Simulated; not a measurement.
# ThSi₂ with one Th vacancy: a line through a two-coordinate scan

One line of a two-coordinate grid on ThSi₂ with one Th vacancy (8 atoms in the cell): path of Th1 from its site (0) to the vacancy (1), 4.093 Å is varied, at shift of Th1 across the path, along [1 -1 0] = 0.000 Å.

Program: an electronic-structure code. Level of theory: DFT PBEsol, scalar-relativistic, plane waves, PAW. These are calculated values, not measurements.

2 further runs of the same task are left out: 2 set aside as unsound or not needed.

## Step 1: Starting point

It takes space group P6/mmm (No. 191, hexagonal). The conventional cell has a = 4.093 Å, b = 4.093 Å, c = 4.117 Å, α = 90.00°, β = 90.00°, γ = 120.00°. Th (site symmetry 6/mmm) is surrounded by 12 Si at 3.13 Å. Around Si (site symmetry -6m2) lie 3 Si at 2.36 Å and 6 Th at 3.13 Å.

Coordinates:

```
Th Si
1.0
     4.09263    0.00000    0.00000
    -2.04631    3.54432    0.00000
     0.00000    0.00000    4.11743
Th Si
1 2
Direct
  0.00000 0.00000 0.00000
  0.33333 0.66667 0.50000
  0.66667 0.33333 0.50000
```

It is the result of an earlier relaxation at this level (volume 19.91 Å³/atom; gap on the mesh: none (metal)).

## Step 2: Plan of the line

Atoms count from 1 in the order of the input.

An atom moved over a plane that holds its own site and a neighbouring vacancy.

- path of Th1 from its site (0) to the vacancy (1), 4.093 Å: 11 values from −0.125 to 1.125
- shift of Th1 across the path, along [1 -1 0]: 9 values from −0.700 to 0.700 Å

Nothing else is relaxed (all other atoms held at the sites of the perfect crystal). Points are written as (first, second).

## Step 3: The run at (0.000, 0.000 Å)

The input, input.yaml:

```yaml
crystal:
  lattice:
    - [2.0463132402, 3.5443185001, -4.1174272388]
    - [2.0463132401, -3.5443185001, -4.1174272388]
    - [-4.0926264803, 0.0, -4.1174272388]
  atoms:
    - { symbol: Th, position: [0.3333333333, 0.3333333333, 0.3333333333] }
    - { symbol: Th, position: [0.0, 1.0, 0.0] }
    - { symbol: Si, position: [0.8333333333, 0.1666666667, 0.5] }
    - { symbol: Si, position: [0.5, 0.8333333333, 0.1666666667] }
    - { symbol: Si, position: [0.1666666667, 0.5, 0.8333333333] }
    - { symbol: Si, position: [0.8333333333, 0.5, 0.1666666667] }
    - { symbol: Si, position: [0.5, 0.1666666667, 0.8333333333] }
    - { symbol: Si, position: [0.1666666667, 0.8333333333, 0.5] }
basis:
  ecutwfc: 420
kpoints:
  mp_grid: { grid: [6, 6, 6] }
hamiltonian:
  xc: pbesol
scf:
  occupations: { method: gaussian, width: 0.15 }
output:
  forces: true
  stress: true
  eigenvalues: true
  write_density: true
  write_potential: true
  elf: true
  volumetric_format: npy
```

Launch:

```sh
$ dft run input.yaml --threads 4 --pin off --max-ram 10240MiB --backend cpu --events-out ev --progress --plain --runs-dir out
```

The log of the run (excerpt; [...] marks lines left out):

```text
Warning: RAYON_NUM_THREADS=4 ignored (pool sized by the plan → 4); use --threads N
[...]
Pseudopotentials: kind: paw
Pseudopotential: Th, paw, valence charge 12, recommended cutoff 420 eV (normal), Th.paw
Pseudopotential: Si, paw, valence charge 4, recommended cutoff 420 eV (normal), Si.paw
Functional definition: PBEsol
[...]
Crystal: 8 atoms, lattice volume = 179.177 Å³
Basis set: ecut = 420 eV, 3517 PW (Γ), exchange–correlation on 80×80×80 points (8 copies of the dense FFT grid, shifted against one another)
Bands: 32, of which v1, the nominal top of the filled ones, is band 24 counted from 1 (23 counted from 0)
Symmetry: 12 space group operations
Space group: R-3m (ITA 166), of the structure as read, at distance tolerance 5.6e-5 Å
k-points: 32 of 216
[...]
SCF iter   1: F=—  HF=-29843.256854 eV  |F-HF|=—  |Δ(HF+E_count)|=         —  Δρ=4.85e-3  dr2=7.47e-2  ethr=1.77e-3  ⟨swp⟩=8.1  Hψ=5722  notcnv=0
[...]
SCF iter   7: F=-29843.243987 eV  HF=-29843.243987 eV  |F-HF|=1.10e-8  |Δ(HF+E_count)|=   7.75e-8  Δρ=3.17e-6  dr2=2.37e-8  ethr=2.08e-10  ⟨swp⟩=20.2  Hψ=9500  notcnv=0
[...]
SCF converged after 7 iterations
Free energy (F): -29843.243987 eV
[...]
E sigma→0 (E₀):  -29843.212258 eV
Entropy (-TS):   -0.063459 eV (-7.932 meV/atom)
Fermi energy:    9.901884 eV
[...]
--- Forces (eV/Å), atoms counted from 1 ---
  atom   1  Th     0.00000000     0.00000000     0.07174515
  atom   2  Th    -0.00000000    -0.00000000    -0.07174515
  atom   3  Si    -0.01138158    -0.00657116    -0.00000000
  atom   4  Si     0.00000000     0.01314231    -0.00000000
  atom   5  Si     0.01138158    -0.00657116     0.00000000
  atom   6  Si    -0.00000000    -0.01314231     0.00000000
  atom   7  Si     0.01138158     0.00657116     0.00000000
  atom   8  Si    -0.01138158     0.00657116    -0.00000000
[...]
--- Stress (GPa, compression-positive) ---
       -2.321693       0.000000       0.000000
        0.000000      -2.321693       0.000000
        0.000000       0.000000      -1.604100
  P = ⅓ Tr σ = -2.0825 GPa (-20.825 kbar)
--- Band table (eV; the first three rows and the last of 32) ---
[...]
```

Run time: 4.2 s. Hardware: 4 threads of Arm Neoverse V2, shared host; peak memory 0.59 GiB.

The maps below are laid out on this run's own conventional cell (a, b, c = 7.089, 7.089, 12.352 Å).

Density in a lattice plane of the grid's cell (edges 7.09 and 12.35 Å, at 0.000 of the third edge), which holds Th and Si.

Ten even steps from ' ' (0.01 e/Å³) to '@' (1.52 e/Å³):
```
@@@@--....          ....--@@
::......::::......::::......
    ..::..  ::--::  ..::..  
    ..::....::::::....::..  
++--......................--
##@@==..              ..==@@
==@@++..              ..++@@
%%**::........  ........::**
......::::::::::::::::::....
    ..::    ::--::    ::..  
      ..::::::::::::::..    
        ..............      
                            
                            
        ..::......::..      
      ......::::::......    
    ..::..  ::--::  ..::..  
::......::::......::::......
@@@@--....          ....--@@
--%%++..              ..++%%
```
Columns run along the first of these edges and rows up along the second, over one cell in 14 and 20 even steps from the bottom left corner. Atoms in the plane (fractional): Th at (0.00, 0.67), Th at (0.00, 0.00), Si at (0.33, 0.17), Si at (0.33, 0.50), Si at (0.33, 0.83), Si at (0.67, 0.17), Si at (0.67, 0.50), Si at (0.67, 0.83).

ELF in the same plane.

Ten even steps from ' ' (0.00) to '@' (0.84):
```
%%@@++::####==::==####::++@@
++--::**@@%%%%##%%%%@@**::--
::::==**----%%@@%%----**==::
::::==##====%%@@%%====##==::
%%**::++@@@@%%**%%@@@@++::**
--%%##::++++--..--++++::##%%
  **%%..----::..::----..%%**
@@%%--==%%@@##++##@@%%==--%%
::..--%%##**@@@@@@**##%%--..
..::++**--==##@@##==--**++::
  ..--******%%%%%%******--..
    ..++%%@@##++##@@%%++..  
      ..--==--::--==--..    
      ::++**==::==**++::    
    ::**@@@@%%**%%@@@@**::  
....==**====%%%%%%====**==..
....++##----##@@##----##++..
++--::##@@%%@@%%@@%%@@##::--
%%@@++::####++--++####::++@@
  ++%%..::--..  ..--::..%%++
```
Columns run along the first of these edges and rows up along the second, over one cell in 14 and 20 even steps from the bottom left corner. Atoms in the plane (fractional): Th at (0.00, 0.67), Th at (0.00, 0.00), Si at (0.33, 0.17), Si at (0.33, 0.50), Si at (0.33, 0.83), Si at (0.67, 0.17), Si at (0.67, 0.50), Si at (0.67, 0.83).

Both are smooth fields of the valence electrons: close to the nuclei they are not physical.

Maxima of ELF outside the ion cores: 0.86 on the Si–Si line, 1.2 Å from Si; 0.83 beside Si, off the lines to its neighbours, 1.0 Å from Si.

## Step 4: Point (0.125, 0.000 Å)

input.yaml: that of step 3 with these lines changed.

```diff
@@ -6,3 +6,3 @@
   atoms:
-    - { symbol: Th, position: [0.3333333333, 0.3333333333, 0.3333333333] }
+    - { symbol: Th, position: [0.25, 0.375, 0.375] }
     - { symbol: Th, position: [0.0, 1.0, 0.0] }
```

Launch:

```sh
$ dft run input.yaml --threads 4 --pin off --max-ram 10240MiB --backend cpu --events-out ev --progress --plain --runs-dir out
```

The log of the run (excerpt; [...] marks lines left out):

```text
Warning: RAYON_NUM_THREADS=4 ignored (pool sized by the plan → 4); use --threads N
[...]
[... 4 set-up lines as earlier in the session ...]
[...]
Crystal: 8 atoms, lattice volume = 179.177 Å³
Basis set: ecut = 420 eV, 3517 PW (Γ), exchange–correlation on 80×80×80 points (8 copies of the dense FFT grid, shifted against one another)
Bands: 32, of which v1, the nominal top of the filled ones, is band 24 counted from 1 (23 counted from 0)
Symmetry: 2 space group operations
Space group: Cm (ITA 8), of the structure as read, at distance tolerance 5.6e-5 Å
k-points: 68 of 216 (time reversal used)
[...]
SCF converged after 7 iterations
Free energy (F): -29842.294147 eV
[...]
E sigma→0 (E₀):  -29842.264326 eV
Entropy (-TS):   -0.059642 eV (-7.455 meV/atom)
Fermi energy:    9.864133 eV
[...]
--- Forces (eV/Å), atoms counted from 1 ---
  atom   1  Th     1.89814473     3.28768311     0.24245539
  atom   2  Th    -0.28442749    -0.49264286    -0.18936469
  atom   3  Si    -0.67648500    -0.59898074     0.63508407
  atom   4  Si     0.10513194    -0.28858583     0.03394440
  atom   5  Si    -0.68872131    -0.24827462    -0.69557578
  atom   6  Si    -0.18049004    -0.88534357     0.63508407
  atom   7  Si    -0.30248862    -0.05324598     0.03394440
  atom   8  Si     0.12934853    -0.72058746    -0.69557578
[...]
--- Stress (GPa, compression-positive) ---
       -0.417573       0.411621       0.005746
        0.411621       0.057726       0.009952
        0.005745       0.009951       2.645055
  P = ⅓ Tr σ = 0.7617 GPa (7.617 kbar)
--- Band table (eV; the first three rows and the last of 68) ---
[...]
```

It took 13 s on 4 threads of Arm Neoverse V2, shared host; peak memory 0.65 GiB.

Axes a, b and c in the maps are those of this run's conventional cell (a, b, c = 9.196, 7.089, 5.805 Å).

Density in a lattice plane of the grid's cell (edges 7.09 and 5.81 Å, at 0.000 of the third edge), which holds Th and Si.

Ten even steps from ' ' (0.04 e/Å³) to '@' (1.59 e/Å³):
```
++##@@**::          ..........          ::**@@##
@@%%**--..      ....::::--::::....      ..--**%%
==--::..      ......::--==--::......      ..::--
....................::------::..................
................................................
....::::::::::....              ....::::::::::..
::::::..  ..::....              ....::..  ..::::
::::::      ......              ......      ::::
::::::..  ..::....              ....::..  ..::::
....::::::::::..                  ..::::::::::..
................                  ..............
..........                              ........
==--::..                                  ..::--
@@%%**--..                              ..--**%%
++##@@**::                              ::**@@##
--++@@##::                              ::##@@++
```
Columns run along the first of these edges and rows up along the second, over one cell in 24 and 16 even steps from the bottom left corner. Atoms in the plane (fractional): Th at (0.00, 0.00), Si at (0.83, 0.50), Si at (0.17, 0.50).

ELF in the same plane.

Values, 10 rows by 12 columns:
```
0.63 0.81 0.29 0.30 0.30 0.27 0.36 0.27 0.30 0.30 0.29 0.81
0.51 0.28 0.21 0.44 0.34 0.38 0.54 0.38 0.34 0.44 0.21 0.28
0.37 0.49 0.66 0.64 0.37 0.21 0.30 0.21 0.37 0.64 0.66 0.49
0.78 0.71 0.44 0.71 0.52 0.18 0.13 0.18 0.52 0.71 0.44 0.71
0.84 0.53 0.58 0.38 0.55 0.20 0.11 0.20 0.55 0.38 0.58 0.53
0.73 0.71 0.52 0.70 0.52 0.18 0.09 0.18 0.52 0.70 0.52 0.71
0.31 0.53 0.73 0.67 0.44 0.23 0.17 0.23 0.44 0.67 0.73 0.53
0.48 0.31 0.21 0.40 0.48 0.40 0.28 0.40 0.48 0.40 0.21 0.31
0.61 0.82 0.27 0.23 0.45 0.28 0.12 0.28 0.45 0.23 0.27 0.82
0.03 0.68 0.51 0.20 0.28 0.11 0.06 0.11 0.28 0.20 0.51 0.68
```
Columns run along the first of these edges and rows up along the second, over one cell in 12 and 10 even steps from the bottom left corner. Atoms in the plane (fractional): Th at (0.00, 0.00), Si at (0.83, 0.50), Si at (0.17, 0.50).

Both are smooth fields of the valence electrons: close to the nuclei they are not physical.

Outside the cores ELF peaks at 0.87 on the Si–Si line, 1.2 Å from Si; 0.85 beside Si, off the lines to its neighbours, 1.0 Å from Si.

## Step 5: Point (0.250, 0.000 Å)

input.yaml: that of step 4 with these lines changed.

```diff
@@ -6,3 +6,3 @@
   atoms:
-    - { symbol: Th, position: [0.25, 0.375, 0.375] }
+    - { symbol: Th, position: [0.1666666667, 0.4166666667, 0.4166666667] }
     - { symbol: Th, position: [0.0, 1.0, 0.0] }
```

Launch:

```sh
$ dft run input.yaml --threads 4 --pin off --max-ram 10240MiB --backend cpu --events-out ev --progress --plain --runs-dir out
```

The log of the run (excerpt; [...] marks lines left out):

```text
Warning: RAYON_NUM_THREADS=4 ignored (pool sized by the plan → 4); use --threads N
[...]
[... 4 set-up lines as earlier in the session ...]
[...]
Crystal: 8 atoms, lattice volume = 179.177 Å³
Basis set: ecut = 420 eV, 3517 PW (Γ), exchange–correlation on 80×80×80 points (8 copies of the dense FFT grid, shifted against one another)
Bands: 32, of which v1, the nominal top of the filled ones, is band 24 counted from 1 (23 counted from 0)
[... 2 set-up lines as earlier in the session ...]
k-points: 68 of 216 (time reversal used)
[...]
SCF converged after 8 iterations
Free energy (F): -29839.461638 eV
[...]
E sigma→0 (E₀):  -29839.434993 eV
Entropy (-TS):   -0.053291 eV (-6.661 meV/atom)
Fermi energy:    9.797395 eV
[...]
--- Forces (eV/Å), atoms counted from 1 ---
  atom   1  Th     3.46932116     6.00904052     0.46046221
  atom   2  Th    -0.36134576    -0.62586921    -0.14758094
  atom   3  Si    -1.96153874    -0.88775471     2.19729509
  atom   4  Si     0.30917514    -0.31062222     0.13710953
  atom   5  Si    -1.90538421    -0.33634875    -2.49085097
  atom   6  Si     0.21195124    -2.14261973     2.19729509
  atom   7  Si    -0.42359430     0.11244242     0.13710953
  atom   8  Si     0.66140554    -1.81828551    -2.49085097
[...]
--- Stress (GPa, compression-positive) ---
        4.728815      -1.112662      -0.387386
       -1.112662       3.444024      -0.670972
       -0.387386      -0.670972      14.956975
  P = ⅓ Tr σ = 7.7099 GPa (77.099 kbar)
--- Band table (eV; the first three rows and the last of 68) ---
[...]
```

Run time: 13 s. Hardware: 4 threads of Arm Neoverse V2, shared host; peak memory 0.65 GiB.

## Step 6: Grid point (0.375, 0.000 Å)

input.yaml: that of step 5 with these lines changed.

```diff
@@ -6,3 +6,3 @@
   atoms:
-    - { symbol: Th, position: [0.1666666667, 0.4166666667, 0.4166666667] }
+    - { symbol: Th, position: [0.0833333333, 0.4583333333, 0.4583333333] }
     - { symbol: Th, position: [0.0, 1.0, 0.0] }
```

Launch:

```sh
$ dft run input.yaml --threads 4 --pin off --max-ram 10240MiB --backend cpu --events-out ev --progress --plain --runs-dir out
```

The log of the run (excerpt; [...] marks lines left out):

```text
Warning: RAYON_NUM_THREADS=4 ignored (pool sized by the plan → 4); use --threads N
[...]
[... 4 set-up lines as earlier in the session ...]
[...]
Crystal: 8 atoms, lattice volume = 179.177 Å³
Basis set: ecut = 420 eV, 3517 PW (Γ), exchange–correlation on 80×80×80 points (8 copies of the dense FFT grid, shifted against one another)
Bands: 32, of which v1, the nominal top of the filled ones, is band 24 counted from 1 (23 counted from 0)
[... 2 set-up lines as earlier in the session ...]
k-points: 68 of 216 (time reversal used)
[...]
SCF converged after 9 iterations
Free energy (F): -29835.864508 eV
[...]
E sigma→0 (E₀):  -29835.834458 eV
Entropy (-TS):   -0.060100 eV (-7.513 meV/atom)
Fermi energy:    9.779146 eV
[...]
--- Forces (eV/Å), atoms counted from 1 ---
  atom   1  Th     3.06151527     5.30269999     0.38021962
  atom   2  Th    -0.18309476    -0.31712942     0.03069404
  atom   3  Si    -2.96743816    -0.14547605     4.36299932
  atom   4  Si     0.24773602    -0.17481608     0.15484720
  atom   5  Si    -3.00579289     0.30217239    -4.72329160
  atom   6  Si     1.35773313    -2.64261486     4.36299932
  atom   7  Si    -0.27526318     0.12713764     0.15484720
  atom   8  Si     1.76458541    -2.45200681    -4.72329160
[...]
--- Stress (GPa, compression-positive) ---
        8.480701      -4.405694      -0.469029
       -4.405694       3.393443      -0.812382
       -0.469029      -0.812382      29.271560
  P = ⅓ Tr σ = 13.7152 GPa (137.152 kbar)
--- Band table (eV; the first three rows and the last of 68) ---
[...]
```

Wall time 13 s (4 threads of Arm Neoverse V2, shared host); peak memory 0.65 GiB.

## Step 7: Grid point (0.500, 0.000 Å)

input.yaml: that of step 6 with these lines changed.

```diff
@@ -6,3 +6,3 @@
   atoms:
-    - { symbol: Th, position: [0.0833333333, 0.4583333333, 0.4583333333] }
+    - { symbol: Th, position: [0.0, 0.5, 0.5] }
     - { symbol: Th, position: [0.0, 1.0, 0.0] }
```

Launch:

```sh
$ dft run input.yaml --threads 4 --pin off --max-ram 10240MiB --backend cpu --events-out ev --progress --plain --runs-dir out
```

The log of the run (excerpt; [...] marks lines left out):

```text
Warning: RAYON_NUM_THREADS=4 ignored (pool sized by the plan → 4); use --threads N
[...]
[... 4 set-up lines as earlier in the session ...]
[...]
Crystal: 8 atoms, lattice volume = 179.177 Å³
Basis set: ecut = 420 eV, 3517 PW (Γ), exchange–correlation on 80×80×80 points (8 copies of the dense FFT grid, shifted against one another)
Bands: 32, of which v1, the nominal top of the filled ones, is band 24 counted from 1 (23 counted from 0)
Symmetry: 4 space group operations
Space group: C2/m (ITA 12), of the structure as read, at distance tolerance 5.6e-5 Å
k-points: 68 of 216
[...]
SCF iter   1: F=—  HF=-29834.176579 eV  |F-HF|=—  |Δ(HF+E_count)|=         —  Δρ=6.19e-3  dr2=1.19e-1  ethr=1.77e-3  ⟨swp⟩=6.9  Hψ=11949  notcnv=0
[...]
SCF converged after 8 iterations
Free energy (F): -29834.165803 eV
[...]
E sigma→0 (E₀):  -29834.128824 eV
Entropy (-TS):   -0.073958 eV (-9.245 meV/atom)
Fermi energy:    9.820781 eV
[...]
--- Forces (eV/Å), atoms counted from 1 ---
  atom   1  Th     0.00000000    -0.00000000     0.00000000
  atom   2  Th     0.00000000     0.00000000    -0.00000000
  atom   3  Si    -2.71594037     1.52631941     5.60947296
  atom   4  Si     0.17207164    -0.09934561     0.00000000
  atom   5  Si    -2.67980157     1.58891365    -5.60947296
  atom   6  Si     2.67980157    -1.58891365     5.60947296
  atom   7  Si    -0.17207164     0.09934561    -0.00000000
  atom   8  Si     2.71594037    -1.52631941    -5.60947296
[...]
--- Stress (GPa, compression-positive) ---
        9.696043      -6.756320      -0.232055
       -6.756320       1.894516      -0.401932
       -0.232055      -0.401931      34.753327
  P = ⅓ Tr σ = 15.4480 GPa (154.480 kbar)
--- Band table (eV; the first three rows and the last of 68) ---
[...]
```

Wall time 8 s (4 threads of Arm Neoverse V2, shared host); peak memory 0.7 GiB.

## Step 8: Results

| path of Th1 from its site (0) to the vacancy (1), 4.093 Å | step | energy (eV) | slope (eV per unit fraction) | pressure (GPa) | largest force on an atom (eV/Å) |
| --- | --- | --- | --- | --- | --- |
| −0.125 | – | 0.9 | −15.8 | 0.8 | 3.9 |
| 0.000 | 3 | 0.0 | 0.0 | −2.1 | 0.1 |
| 0.125 | 4 | 0.9 | 15.5 | 0.8 | 3.8 |
| 0.250 | 5 | 3.8 | 28.4 | 7.7 | 7.0 |
| 0.375 | 6 | 7.4 | 25.1 | 13.7 | 6.1 |
| 0.500 | 7 | 9.1 | 0.0 | 15.4 | 6.4 |
| 0.625 | – | 7.4 | −25.1 | 13.7 | 6.1 |
| 0.750 | – | 3.8 | −28.4 | 7.7 | 7.0 |
| 0.875 | – | 0.9 | −15.5 | 0.8 | 3.8 |
| 1.000 | – | 0.0 | 0.0 | −2.1 | 0.1 |
| 1.125 | – | 0.9 | 15.8 | 0.8 | 3.9 |

Energies count from the lowest point of the line. Rows without a step come from runs not printed here or follow by symmetry. Slopes come from the forces (and the stress, where the cell changes), not from differences of energies.

What this shows: Along the line the energy is lowest at 0.000. The line crosses 2 dips, all of one depth. A fit to energies and slopes at the lowest point and its two neighbours puts the minimum at 0.0000, with a curvature of about 120 eV per (unit fraction)². The highest point computed, at 0.500, lies 9.1 eV above the lowest. This is one cut through a surface in two coordinates; it holds the lowest point sampled, which need not be a minimum. Spin-orbit coupling is left out for Th.
